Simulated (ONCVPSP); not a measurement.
# How the radius of the s waves shapes an ONCV potential for Au

Aim: generate and test one potential in full, then change the radius of the s waves and see what happens to hardness, ghosts and transferability.

The numbers are computed with ONCVPSP 4.0.1 (PBE, scalar-relativistic, spin-unpolarised reference atom).

### Step 1. The design

The settings as typed:

```
element                 : gold (Au, Z = 79)
type                    : optimised norm-conserving Vanderbilt (ONCV)
frozen core             : [Kr] 4d10 4f14
valence charge          : 19
reference configuration : 5s2 5p6 5d10 6s0.5 6p0.5
partial waves           : 5s+6s: rc 1.32 bohr, ncon 3, nbas 7, qcut 7.2 1/bohr, 3 projectors, debl 1.2 Ha; 5p+6p: rc 2.05 bohr, ncon 4, nbas 7, qcut 5.6 1/bohr, 2 projectors; 5d: rc 1.85 bohr, ncon 4, nbas 8, qcut 8.8 1/bohr, 2 projectors, debl 1.6 Ha
local potential         : polynomial inside 1.10 bohr (lpopt 5, dvloc0 0 Ha)
core correction         : Teter function fitted to the true core (icmod 2), fcfact 0.2
```

An earlier all-electron run gives the scale for the radii.

All-electron outer shells of the reference configuration (PBE, scalar-relativistic, ld1.x):

| shell | level (eV) | outermost node (bohr) | outermost maximum (bohr) |
| --- | --- | --- | --- |
| 4d | -327.06 | 0.20 | 0.41 |
| 5s | -109.54 | 0.48 | 0.84 |
| 4f | -82.28 | – | 0.37 |
| 5p | -60.97 | 0.52 | 0.96 |
| 5d | -8.02 | 0.56 | 1.21 |
| 6s | -6.63 | 1.11 | 2.29 |
| 6p | -1.37 | 1.32 | 3.51 |

### Step 2. The first potential

Contents of Au.dat:

```
# ATOM AND REFERENCE CONFIGURATION
# atsym  z   nc   nv     iexc    psfile
  Au 79.00   10    5        4      upf
#
#   n    l    f
    1    0    2.00
    2    0    2.00
    2    1    6.00
    3    0    2.00
    3    1    6.00
    3    2   10.00
    4    0    2.00
    4    1    6.00
    4    2   10.00
    4    3   14.00
    5    0    2.00
    5    1    6.00
    5    2   10.00
    6    0    0.50
    6    1    0.50
#
# PSEUDOPOTENTIAL AND OPTIMIZATION
# lmax
    2
#
#   l,   rc,      ep,       ncon, nbas, qcut
    0    1.32    0.00    3    7    7.20
    1    2.05    0.00    4    7    5.60
    2    1.85    0.00    4    8    8.80
#
# LOCAL POTENTIAL
# lloc, lpopt,  rc(5),   dvloc0
    4    5    1.10    0.00
#
# VANDERBILT-KLEINMAN-BYLANDER PROJECTORs
# l, nproj, debl
    0    3    1.20
    1    2    2.80
    2    2    1.60
#
# MODEL CORE CHARGE
# icmod, fcfact, rcfact
    2    0.20    1.10
#
# LOG DERIVATIVE ANALYSIS
# epsh1, epsh2, depsh
   -6.00    5.00    0.04
#
# OUTPUT GRID
# rlmax, drl
    6.00    0.01
#
# TEST CONFIGURATIONS
# ncnf
    4
# nvcnf
#   n    l    f
    5
    5    0    2.00
    5    1    6.00
    5    2   10.00
    6    0    1.00
    6    1    0.00
#
    5
    5    0    2.00
    5    1    6.00
    5    2   10.00
    6    0    0.00
    6    1    0.00
#
    5
    5    0    2.00
    5    1    6.00
    5    2    9.00
    6    0    0.00
    6    1    0.00
#
    5
    5    0    2.00
    5    1    6.00
    5    2    7.00
    6    0    0.00
    6    1    0.00
#
```

Started as:

```bash
$ oncvpsp.x < Au.dat > Au.out
```

What the program wrote to Au.out (without the consistency checks and plot data):

```text
ONCVPSP  (Optimized Norm-Conservinng Vanderbilt PSeudopotential)
scalar-relativistic version 4.0.1

#   n    l    f        energy (Ha)
    1    0    2.00    -2.9689689E+03
    2    0    2.00    -5.2386446E+02
    2    1    6.00    -4.5280984E+02
    3    0    2.00    -1.2367732E+02
    3    1    6.00    -1.0307218E+02
    3    2   10.00    -8.1085620E+01
    4    0    2.00    -2.6877573E+01
    4    1    6.00    -2.0122665E+01
    4    2   10.00    -1.2019044E+01
    4    3   14.00    -3.0237267E+00
    5    0    2.00    -4.0256719E+00
    5    1    6.00    -2.2407093E+00
    5    2   10.00    -2.9485911E-01
    6    0    0.50    -2.4356048E-01
    6    1    0.50    -5.0352907E-02

Reference configufation results
  iterations    29
  all-electron total energy (Ha)   -1.90117767D+04

Begin loop to  construct optimized pseudo wave functions
and semi-local pseudopoentials for all angular momenta

   Wellstate for l =  0  n =  7
     eigenvalue =   0.9564
     asymptotic potential =   1.4564
     half-point radius =  3.8243

Calculating optimized projector #   1

 for l=   0

    Fraction of norm inside rc  0.899437
    Optimizing pswf for qcut=   7.21 a_B^-1,  ecut=  26.00 Ha
    Residual kinetic energy error=  3.57D-04 Ha

    Energy error per electron        Cutoff
         Ha          eV             Ha
         0.01000     0.27211       18.66
         0.00100     0.02721       23.49
         0.00010     0.00272       73.94

Calculating optimized projector #   2

 for l=   0

    Fraction of norm inside rc  0.042676
    Optimizing pswf for qcut=   7.21 a_B^-1,  ecut=  26.00 Ha
    Residual kinetic energy error=  1.83D-04 Ha

    Energy error per electron        Cutoff
         Ha          eV             Ha
         0.01000     0.27211       15.49
         0.00100     0.02721       21.98
         0.00010     0.00272       28.60
         0.00001     0.00027       86.57

Calculating optimized projector #   3

 for l=   0

    Fraction of norm inside rc  0.040278
    Optimizing pswf for qcut=   7.21 a_B^-1,  ecut=  26.00 Ha
    Residual kinetic energy error=  2.84D-04 Ha

    Energy error per electron        Cutoff
         Ha          eV             Ha
         0.01000     0.27211       16.54
         0.00100     0.02721       23.01
         0.00010     0.00272       33.56
         0.00001     0.00027       79.20

Calculating optimized projector #   1

 for l=   1

    Fraction of norm inside rc  0.984704
    Optimizing pswf for qcut=   5.61 a_B^-1,  ecut=  15.72 Ha
    Residual kinetic energy error=  1.41D-04 Ha

    Energy error per electron        Cutoff
         Ha          eV             Ha
         0.01000     0.27211       11.19
         0.00100     0.02721       13.72
         0.00010     0.00272       17.53
         0.00001     0.00027       34.32

Calculating optimized projector #   2

 for l=   1

    Fraction of norm inside rc  0.041951
    Optimizing pswf for qcut=   5.61 a_B^-1,  ecut=  15.72 Ha
    Residual kinetic energy error=  1.42D-05 Ha

    Energy error per electron        Cutoff
         Ha          eV             Ha
         0.01000     0.27211        7.50
         0.00100     0.02721       10.97
         0.00010     0.00272       13.73
         0.00001     0.00027       16.60

   Wellstate for l =  2  n =  6
     eigenvalue =   1.3051
     asymptotic potential =   1.8051
     half-point radius =  2.8890

Calculating optimized projector #   1

 for l=   2

    Fraction of norm inside rc  0.710324
    Optimizing pswf for qcut=   8.80 a_B^-1,  ecut=  38.73 Ha
    Residual kinetic energy error=  1.73D-08 Ha

    Energy error per electron        Cutoff
         Ha          eV             Ha
         0.01000     0.27211       16.60
         0.00100     0.02721       21.81
         0.00010     0.00272       26.36
         0.00001     0.00027       30.32

Calculating optimized projector #   2

 for l=   2

    Fraction of norm inside rc  0.189953
    Optimizing pswf for qcut=   8.80 a_B^-1,  ecut=  38.73 Ha
    Residual kinetic energy error=  3.58D-08 Ha

    Energy error per electron        Cutoff
         Ha          eV             Ha
         0.01000     0.27211       16.71
         0.00100     0.02721       21.55
         0.00010     0.00272       25.84
         0.00001     0.00027       30.06

Construct Vanderbilt / Kleinmman-Bylander projectors

B matrix Hermiticity error, ll=   0
   1   2    6.8201E-04
   1   3   -8.6387E-04
   2   3    6.5765E-05

  Orthonormal projector coefficients  4.1152E+01  1.2594E+01  2.5380E+00

B matrix Hermiticity error, ll=   1
   1   2    1.7202E-04

  Orthonormal projector coefficients  1.0448E+01  1.8423E+00

B matrix Hermiticity error, ll=   2
   1   2    2.6420E-04

  Orthonormal projector coefficients  6.4270E+00  7.8219E-01

Model core correction analysis
  based on d2Exc/dn_idn_j

d2excae - all-electron derivatives

   -2.999744D-02   -2.560849D-02   -1.253867D-02   -1.567333D-03
   -5.234928D-04
   -2.560855D-02   -2.489130D-02   -1.547649D-02   -2.273654D-03
   -5.606955D-04
   -1.253874D-02   -1.547653D-02   -1.711203D-02   -1.025718D-02
   -3.730547D-03
   -1.567275D-03   -2.273392D-03   -1.025642D-02   -2.521936D-02
   -1.731751D-02
   -5.234961D-04   -5.606512D-04   -3.729814D-03   -1.731439D-02
   -2.811015D-02

d2excps - pseudofunction derivatives with no core correction

   -4.754078D-02   -3.455245D-02   -1.531663D-02   -3.090478D-03
   -8.341195D-04
   -3.455412D-02   -3.038010D-02   -1.738933D-02   -3.049513D-03
   -7.476774D-04
   -1.531703D-02   -1.738947D-02   -1.777273D-02   -1.046003D-02
   -3.789750D-03
   -3.090866D-03   -3.049284D-03   -1.045926D-02   -2.537399D-02
   -1.734993D-02
   -8.342032D-04   -7.476443D-04   -3.789017D-03   -1.734681D-02
   -2.812041D-02

rms 2nd derivative error    4.592725E-03

amplitude prefactor, scale prefactor
    5.2682    1.2864

d2excps - pseudofunction derivatives with core correction

   -2.863390D-02   -2.458924D-02   -1.272419D-02   -1.599447D-03
   -5.079710D-04
   -2.458927D-02   -2.398689D-02   -1.560917D-02   -2.343036D-03
   -5.429948D-04
   -1.272426D-02   -1.560920D-02   -1.729818D-02   -1.029808D-02
   -3.731387D-03
   -1.599386D-03   -2.342771D-03   -1.029731D-02   -2.524619D-02
   -1.732512D-02
   -5.079725D-04   -5.429492D-04   -3.730653D-03   -1.732200D-02
   -2.811362D-02

rms 2nd derivative error    4.431993E-04

Pseudoatom total energy -137.552601

Diagnostic tests using Vanderbilt-Kleinman-Bylander pseudopotentials
  1 or more projectors used as specified by nproj input data

   l    rcore       rmatch      e in        delta e   norm test  slope test

   0   1.3243642   1.3645748  -4.0256719   0.0001111   1.0003305   1.0003547
   0   1.3243642   1.3645748  -0.2435605   0.0000106   1.0000797   1.0000742
   0   1.3243642   1.3645748   0.9564395   0.0001285   1.0005646   1.0005646

   1   2.0618544   2.1244568  -2.2407093   0.0000040   1.0002005   1.0001882
   1   2.0618544   2.1244568  -0.0503529   0.0000012   1.0000279   1.0000203

   2   1.8513748   1.9075865  -0.2948591   0.0000001   1.0001024   1.0001159
   2   1.8513748   1.9075865   1.3051409   0.0000183   1.0003194   1.0003194

 Testing for bound ghosts
   n   l    E NL Schr. Eq   E Basis Diag.   E Cutoff

   1   0       -4.025561       -4.025665    150.48
   2   0       -0.243550       -0.115659    150.48

   2   1       -2.240705       -2.240702     53.07
   3   1       -0.050352        0.006310     53.07

   3   2       -0.294859       -0.293724    100.58

 Testing for highly-localized positive-energy ghosts
       l    <radius>/rc     E Basis Diag.   E Cutoff

       0        0.290151       14.629097    150.48  WARNING - GHOST(+)

Test configuration 0

   n   l     f        eae           eps        diff
   1   0  2.0000-2968.96885409
   2   0  2.0000 -523.86445984
   2   1  6.0000 -452.80984024
   3   0  2.0000 -123.67731741
   3   1  6.0000 -103.07218478
   3   2 10.0000  -81.08561964
   4   0  2.0000  -26.87757288
   4   1  6.0000  -20.12266466
   4   2 10.0000  -12.01904396
   4   3 14.0000   -3.02372674
   5   0  2.0000   -4.02567190   -4.02556078    1.11D-04
   5   1  6.0000   -2.24070926   -2.24070523    4.03D-06
   5   2 10.0000   -0.29485911   -0.29485898    1.31D-07
   6   0  0.5000   -0.24356048   -0.24354983    1.06D-05
   6   1  0.5000   -0.05035291   -0.05035169    1.22D-06

    Total energies and differences
      AE_ref= -1.90117767D+04  AE_tst= -1.90117767D+04  dif=  0.00D+00
      PS_ref= -1.37552601D+02  PS_tst= -1.37552601D+02  dif=  1.96D-12
      PSP excitation error= -1.96D-12

Test configuration 1

   n   l     f        eae           eps        diff
   1   0  2.0000-2968.92589778
   2   0  2.0000 -523.82239757
   2   1  6.0000 -452.76777819
   3   0  2.0000 -123.63495332
   3   1  6.0000 -103.02982059
   3   2 10.0000  -81.04334170
   4   0  2.0000  -26.83501075
   4   1  6.0000  -20.08010982
   4   2 10.0000  -11.97652401
   4   3 14.0000   -2.98117312
   5   0  2.0000   -3.98249004   -3.98197371    5.16D-04
   5   1  6.0000   -2.19696170   -2.19682127    1.40D-04
   5   2 10.0000   -0.25273410   -0.25276738   -3.33D-05
   6   0  1.0000   -0.21176012   -0.21170944    5.07D-05

    Total energies and differences
      AE_ref= -1.90117767D+04  AE_tst= -1.90118705D+04  dif= -9.38D-02
      PS_ref= -1.37552601D+02  PS_tst= -1.37646436D+02  dif= -9.38D-02
      PSP excitation error=  2.01D-05

Test configuration 2

   n   l     f        eae           eps        diff
   1   0  2.0000-2969.23845579
   2   0  2.0000 -524.13205489
   2   1  6.0000 -453.07748944
   3   0  2.0000 -123.94533868
   3   1  6.0000 -103.34021348
   3   2 10.0000  -81.35347159
   4   0  2.0000  -27.14592613
   4   1  6.0000  -20.39101133
   4   2 10.0000  -12.28732625
   4   3 14.0000   -3.29206627
   5   0  2.0000   -4.29519845   -4.29588164   -6.83D-04
   5   1  6.0000   -2.51159431   -2.51191240   -3.18D-04
   5   2 10.0000   -0.56330305   -0.56325997    4.31D-05

    Total energies and differences
      AE_ref= -1.90117767D+04  AE_tst= -1.90115247D+04  dif=  2.52D-01
      PS_ref= -1.37552601D+02  PS_tst= -1.37300531D+02  dif=  2.52D-01
      PSP excitation error= -1.16D-04

Test configuration 3

psatom: WARNING lschvkbb convergence error n,l,iter=   3   1   4
ea(ii),et,emin,emax -5.473670E-02 -6.021037E-02 -6.021037E-02 -6.021037E-02
run_config: WARNING for fully non-local PS atom, stg. 1
 WARNING no output for configuration 4

Test configuration 4

psatom: WARNING lschvkbb convergence error n,l,iter=   3   1   3
ea(ii),et,emin,emax -5.035169E-02 -5.538686E-02 -5.538686E-02 -5.538686E-02
run_config: WARNING for fully non-local PS atom, stg. 1
 WARNING no output for configuration 5
```

Wall time 3.6 s (1 thread, shared host).

Partial waves on a coarse radial grid (AE all-electron, PS pseudo):

```tsv
r (bohr)	5p AE	5p PS
0.103	0.3022	0.0321
0.205	0.0414	0.1230
0.308	-0.5690	0.2623
0.410	-0.4827	0.4297
0.513	-0.0110	0.6078
0.615	0.4810	0.7731
0.718	0.8471	0.9114
0.820	1.0541	1.0075
0.923	1.1324	1.0568
1.025	1.1184	1.0578
1.128	1.0472	1.0156
1.230	0.9468	0.9400
1.332	0.8351	0.8427
1.435	0.7222	0.7342
1.538	0.6161	0.6260
1.640	0.5211	0.5268
1.743	0.4365	0.4387
1.845	0.3640	0.3645
1.948	0.3015	0.3015
2.050	0.2492	0.2491
2.153	0.2049	0.2049
2.255	0.1684	0.1683
2.358	0.1378	0.1378
2.460	0.1128	0.1127
2.562	0.0921	0.0921
2.665	0.0750	0.0750
```

Densities times 4π (e/bohr³); a dash where the program caps the true core:

```tsv
r (bohr)	pseudo valence	true core	model core
0.103	4.581	–	101.1
0.308	9.506	–	78.04
0.513	16.22	–	45.87
0.718	19.57	38.43	19.88
0.923	17.27	6.38	5.967
1.128	11.9	1.226	1.077
1.332	6.976	0.269	0.07855
1.538	3.814	0.06357	4.3e-05
1.743	2.112	0.01609	0.001993
1.948	1.216	0.004261	0.0001511
2.153	0.7268	0.001168	7.429e-05
2.358	0.4488	0.0003295	5.229e-05
2.562	0.2854	9.568e-05	2.525e-07
```

### Step 3. Transferability, from the output's test configurations

2 tests gave no usable energy difference (5s2 5p6 5d9 6s0 6p0; 5s2 5p6 5d7 6s0 6p0).

The tests as a table, with energies relative to 5s2 5p6 5d10 6s0.5 6p0.5.

```tsv
valence configuration	charge	ΔE all-electron (eV)	error AE − PS (meV)
5s2 5p6 5d10 6s1 6p0	0	-2.553	+0.5
5s2 5p6 5d10 6s0 6p0	+1	6.856	-3.2
```

### Step 4. Does it scatter like the atom?

Taken from the files of the generation run. The phase is arctan(r·R′/R) of the radial function R, unwrapped, with energies in Ha. A pole is an energy at which the radial function vanishes at the test radius. The pseudo phase is shifted by a multiple of π to meet the all-electron one at the reference energy. Levels narrower than the energy grid can be missing from the poles. The last column is the largest difference on the grid between −0.5 and +0.5 Ha.

```tsv
channel	radius (bohr)	reference (Ha)	poles AE	poles PS	window around the reference with phases within 0.05 rad (Ha)	largest difference near zero (rad)
s	1.34	-0.24	-2.81	-2.81	the whole range	0.000
p	2.09	-0.05	-2.13, 3.55	-2.13, 3.54	the whole range	0.000
d	1.87	-0.29	0.52	0.52	the whole range	0.000
```

Phases (rad) along the scan:

```tsv
E (Ha)	p AE	p PS	s AE	s PS
-5.96	1.397	1.397	0.766	0.766
-5.40	1.385	1.385	0.218	0.218
-4.84	1.369	1.369	-0.690	-0.690
-4.28	1.348	1.348	-1.193	-1.193
-3.72	1.316	1.316	-1.407	-1.407
-3.16	1.259	1.259	-1.521	-1.521
-2.60	1.012	1.012	-1.595	-1.595
-2.04	-1.652	-1.652	-1.651	-1.651
-1.48	-1.837	-1.837	-1.699	-1.699
-0.92	-1.967	-1.967	-1.745	-1.745
-0.36	-2.193	-2.193	-1.792	-1.792
0.20	-2.802	-2.802	-1.846	-1.846
0.76	-3.861	-3.862	-1.911	-1.911
1.32	-4.330	-4.330	-1.998	-1.998
1.88	-4.510	-4.510	-2.123	-2.123
2.44	-4.604	-4.604	-2.320	-2.319
3.00	-4.665	-4.666	-2.649	-2.649
3.56	-4.713	-4.714	-3.150	-3.150
4.12	-4.756	-4.758	-3.660	-3.660
4.68	-4.801	-4.807	-4.002	-4.001
```

### Step 5. Convergence and ghost test

From the same output: the cutoffs (Ha) at which the residual kinetic energy of the hardest occupied pseudo-wave falls to 1 and 0.1 mHa per electron are 23 Ha and 74 Ha.

The program's own ghost test: no bound ghost flagged; GHOST(+) flagged for s at 398.1 eV.

Cutoff (Ha) at which the first wave of each channel reaches a given error (Ha per electron):

```tsv
error	s	p	d
1.0e-02	18.7	11.2	16.6
3.2e-03	21.1	12.6	19.3
1.0e-03	23.5	13.7	21.8
3.2e-04	27.4	14.8	24.2
1.0e-04	73.9	17.5	26.4
3.2e-05	102.8	29.6	28.6
```

(Part 1 of 3 ends here.)
